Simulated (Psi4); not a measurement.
**InNH3 (SMILES [NH2][InH]) at UHSE06/def2-SVP (core potential)**

Aim: the vertical doublet–quartet gap of InNH3 at UHSE06/def2-SVP (core potential), from 2 runs. 

The results are computed with Psi4 1.11.

### Step 1. Starting point

The species is InNH3 (5 atoms), meant as a doublet with charge 0. As SMILES, `[NH2][InH]`. The coordinates come from a PBE0-D4/def2-TZVP relaxation. This is one conformer, not always the lowest.

Bond lengths: N1–In2 2.036 Å, N1–H3 1.011 Å, N1–H4 1.009 Å, In2–H5 1.761 Å. Angles: N1–In2–H5 116.4°, In2–N1–H3 120.0°, In2–N1–H4 120.8°, H3–N1–H4 109.8°.

### Step 2. Energy and gradient at UHSE06/def2-SVP (core potential)

Contents of run.py:

```python
import psi4

psi4.set_memory('1600 MB')
psi4.set_num_threads(1)
psi4.set_output_file('psi4.out', False)

mol = psi4.geometry("""
0 2
N     -0.299400    -0.736500     0.264700
In     0.846600     0.946400     0.296000
H     -0.846800    -0.960800    -0.554700
H      0.017600    -1.585600     0.707600
H      0.331900     2.262600    -0.755100
symmetry c1
no_reorient
no_com
""")

options = {'basis': 'def2-SVP', 'reference': 'uks', 'puream': True, 'e_convergence': 1e-09, 'd_convergence': 1e-08, 'scf_type': 'pk', 'dft_radial_points': 99, 'dft_spherical_points': 590, 'maxiter': 200}
psi4.set_options(options)

e, wfn = psi4.gradient('hse06', return_wfn=True)
print('gradient / Eh bohr^-1')
print(e.np.round(6))
print(f'energy = {wfn.energy():.10f} Eh')
for k, v in sorted(psi4.core.scalar_variables().items()):
    print(f'{k:45s} {v:18.10f}')
```

Run with:

```
$ python run.py
```

psi4.out:

```text
[...]
    !!!  WARNING: ECP capability is in beta. Please check occupations closely.  !!!
[...]
  Running in c1 symmetry.
[...]
  Nuclear repulsion =   61.852746045763588
[...]
  Multiplicity = 2
[...]
  Nalpha       = 16
  Nbeta        = 15
[...]
    Number of basis functions: 55
[...]
   @UKS iter   1:  -246.21234302855612   -7.94525e-01   1.49576e-02 DIIS/ADIIS
[...]
   @UKS iter  13:  -246.53670058429802   -3.66640e-12   7.38602e-09 DIIS
[...]
   @S^2 Observed:                7.539603594E-01
[...]
    Orbital Energies [Eh]
    ---------------------
    Alpha Occupied:
       1A    -14.346094     2A     -4.687713     3A     -3.086307
       4A     -3.081225     5A     -3.076946     6A     -0.820663
       7A     -0.757293     8A     -0.754136     9A     -0.751170
      10A     -0.750297    11A     -0.738099    12A     -0.456364
      13A     -0.416915    14A     -0.315548    15A     -0.239304
      16A     -0.186917
    Alpha Virtual:
      17A     -0.058698    18A      0.008293    19A      0.052440
      20A      0.106488    21A      0.131892    22A      0.154415
      23A      0.176737    24A      0.184156    25A      0.246514
[...]
  @UKS Final Energy:  -246.53670058429802
   => Energetics <=
    Nuclear Repulsion Energy =             61.8527460457635883
    One-Electron Energy =                -534.4028412115097808
    Two-Electron Energy =                 245.2979670084248198
    DFT Exchange-Correlation Energy =     -19.2845724269766308
    Empirical Dispersion Energy =           0.0000000000000000
    VV10 Nonlocal Energy =                  0.0000000000000000
    Total Energy =                       -246.5367005842980177
[...]
 Multipole Moments:
 ------------------------------------------------------------------------------------
     Multipole            Electronic (a.u.)      Nuclear  (a.u.)        Total (a.u.)
 ------------------------------------------------------------------------------------
 L = 1.  Multiply by 2.5417464519 to convert [e a0] to [Debye]
 Dipole X            :        -28.5573468           28.6964361            0.1390893
 Dipole Y            :        -27.6540589           27.2783856           -0.3756733
 Dipole Z            :        -14.2235074           14.1100181           -0.1134894
 Magnitude           :                                                    0.4163606
[...]
  -Total Gradient:
     Atom            X                  Y                   Z
    ------   -----------------  -----------------  -----------------
       1        0.000435515782    -0.002763691766    -0.001356987235
       2       -0.003415387959    -0.002330223553    -0.001718233984
       3        0.003560770072     0.001592182219     0.004502715530
       4       -0.001392681452     0.005108776501    -0.002786782785
       5        0.000808553647    -0.001626084625     0.001366062933
[...]
```

Standard output:

```text
gradient / Eh bohr^-1
[[ 0.000436 -0.002764 -0.001357]
 [-0.003415 -0.00233  -0.001718]
 [ 0.003561  0.001592  0.004503]
 [-0.001393  0.005109 -0.002787]
 [ 0.000809 -0.001626  0.001366]]
energy = -246.5367005843 Eh
CURRENT ENERGY                                   -246.5367005843
CURRENT REFERENCE ENERGY                         -246.5367005843
DD SOLVATION ENERGY                                 0.0000000000
DFT FUNCTIONAL TOTAL ENERGY                      -246.5367005843
DFT TOTAL ENERGY                                 -246.5367005843
DFT VV10 ENERGY                                     0.0000000000
DFT XC ENERGY                                     -19.2845724270
GRID ELECTRONS ALPHA                               16.0000000054
GRID ELECTRONS BETA                                15.0000000337
GRID ELECTRONS TOTAL                               31.0000000391
NUCLEAR REPULSION ENERGY                           61.8527460458
ONE-ELECTRON ENERGY                              -534.4028412115
PCM POLARIZATION ENERGY                             0.0000000000
PE ENERGY                                           0.0000000000
SCF ITERATION ENERGY                             -246.5367005843
SCF ITERATIONS                                     13.0000000000
SCF TOTAL ENERGY                                 -246.5367005843
TWO-ELECTRON ENERGY                               245.2979670084
XC GRID RADIAL POINTS                              99.0000000000
XC GRID SPHERICAL POINTS                          590.0000000000
XC GRID TOTAL POINTS                           278889.0000000000
```

It took 34 s on 1 thread of Intel Xeon Platinum 8488C (Sapphire Rapids), shared host; peak memory 0.63 GiB.

### Step 3. The quartet: the energy at UHSE06/def2-SVP (core potential)

Contents of job.json:

```json
{
  "schema_name": "qcschema_input",
  "schema_version": 1,
  "molecule": {
    "schema_name": "qcschema_molecule",
    "schema_version": 2,
    "symbols": ["N", "In", "H", "H", "H"],
    "geometry": [-0.565784, -1.39178329, 0.50021051, 1.59984214, 1.7884368, 0.55935893, -1.60022008, -1.81564886, -1.04823108, 0.03325918, -2.99634974, 1.33717021, 0.6272001, 4.27569433, -1.4269322],
    "molecular_charge": 0,
    "molecular_multiplicity": 4,
    "fix_symmetry": "c1"
  },
  "driver": "energy",
  "model": {
    "method": "hse06",
    "basis": "def2-SVP"
  },
  "keywords": {
    "reference": "uks",
    "puream": true,
    "e_convergence": 1e-09,
    "d_convergence": 1e-08,
    "scf_type": "pk",
    "dft_radial_points": 99,
    "dft_spherical_points": 590,
    "maxiter": 200
  }
}
```

Run with:

```
$ psi4 --qcschema job.json -n 1 --memory 1600MB
```

stdout:

```text
[...]
    !!!  WARNING: ECP capability is in beta. Please check occupations closely.  !!!
[...]
  Running in c1 symmetry.
[...]
  Nuclear repulsion =   61.852746108422821
[...]
  Multiplicity = 4
[...]
  Nalpha       = 17
  Nbeta        = 14
[...]
    Number of basis functions: 55
[...]
   @UKS iter   1:  -246.02635524344672   -6.52230e-01   1.47937e-02 ADIIS/DIIS
[...]
   @UKS iter  17:  -246.39220904656821   -5.28644e-12   5.34471e-09 DIIS
[...]
   @S^2 Observed:                3.756280268E+00
[...]
    Orbital Energies [Eh]
    ---------------------
    Alpha Occupied:
       1A    -14.506889     2A     -4.671455     3A     -3.068313
       4A     -3.064494     5A     -3.062683     6A     -0.970774
       7A     -0.747621     8A     -0.742614     9A     -0.737254
      10A     -0.734015    11A     -0.731552    12A     -0.588578
      13A     -0.496154    14A     -0.436386    15A     -0.338216
      16A     -0.190082    17A     -0.098634
    Alpha Virtual:
      18A     -0.030026    19A      0.038602    20A      0.060534
      21A      0.072510    22A      0.144796    23A      0.172544
      24A      0.177726    25A      0.231456    26A      0.311468
[...]
  @UKS Final Energy:  -246.39220904656821
   => Energetics <=
    Nuclear Repulsion Energy =             61.8527461084228207
    One-Electron Energy =                -533.3900195589930036
    Two-Electron Energy =                 244.3875529087077325
    DFT Exchange-Correlation Energy =     -19.2424885047057650
    Empirical Dispersion Energy =           0.0000000000000000
    VV10 Nonlocal Energy =                  0.0000000000000000
    Total Energy =                       -246.3922090465682118
[...]
 Multipole Moments:
 ------------------------------------------------------------------------------------
     Multipole            Electronic (a.u.)      Nuclear  (a.u.)        Total (a.u.)
 ------------------------------------------------------------------------------------
 L = 1.  Multiply by 2.5417464519 to convert [e a0] to [Debye]
 Dipole X            :         11.2863542          -12.4139086           -1.1275544
 Dipole Y            :         14.3608151          -16.3015988           -1.9407837
 Dipole Z            :          2.2500260           -2.3686144           -0.1185884
 Magnitude           :                                                    2.2476841
[...]
```

The result, in JSON:

```text
{
 "driver": "energy",
 "model": {
  "method": "hse06",
  "basis": "def2-SVP"
 },
 "success": true,
 "return_result": -246.3922090465682,
 "properties": {
  "calcinfo_nbasis": 55,
  "calcinfo_nmo": 55,
  "calcinfo_nalpha": 17,
  "calcinfo_nbeta": 14,
  "calcinfo_natom": 5,
  "nuclear_repulsion_energy": 61.85274610842282,
  "return_energy": -246.3922090465682,
  "scf_one_electron_energy": -533.390019558993,
  "scf_two_electron_energy": 244.38755290870773,
  "scf_xc_energy": -19.242488504705765,
  "scf_dipole_moment": [-1.1275544079436184, -1.9407837491295172, -0.11858835706139237],
  "scf_total_energy": -246.3922090465682,
  "scf_iterations": 17
 }
}
```

Wall time 33 s (1 thread of Intel Xeon Platinum 8488C (Sapphire Rapids), shared host); peak memory 0.64 GiB.

### Step 4. What came out

Level: UHSE06/def2-SVP (core potential).

| quantity | value |
| --- | --- |
| doublet: total energy | -246.53670 Eh |
| doublet: dipole moment | 1.06 D |
| doublet: HOMO energy (highest over α and β) | -5.09 eV |
| doublet: LUMO energy (lowest over α and β) | -2.98 eV |
| doublet: ⟨S²⟩ | 0.754 |
| doublet: largest force on an atom | 0.308 eV/Å |
| quartet: total energy | -246.39221 Eh |
| quartet: dipole moment | 5.71 D |
| quartet: HOMO energy (highest over α and β) | -2.68 eV |
| quartet: ⟨S²⟩ | 3.756 |
| vertical energy of the quartet above the doublet | 3.932 eV |

What this shows: At this shape the quartet lies 3.93 eV (91 kcal/mol) above the doublet. The largest force (doublet) is 0.31 eV/Å: the shape isn't a stationary point for this species at this level.
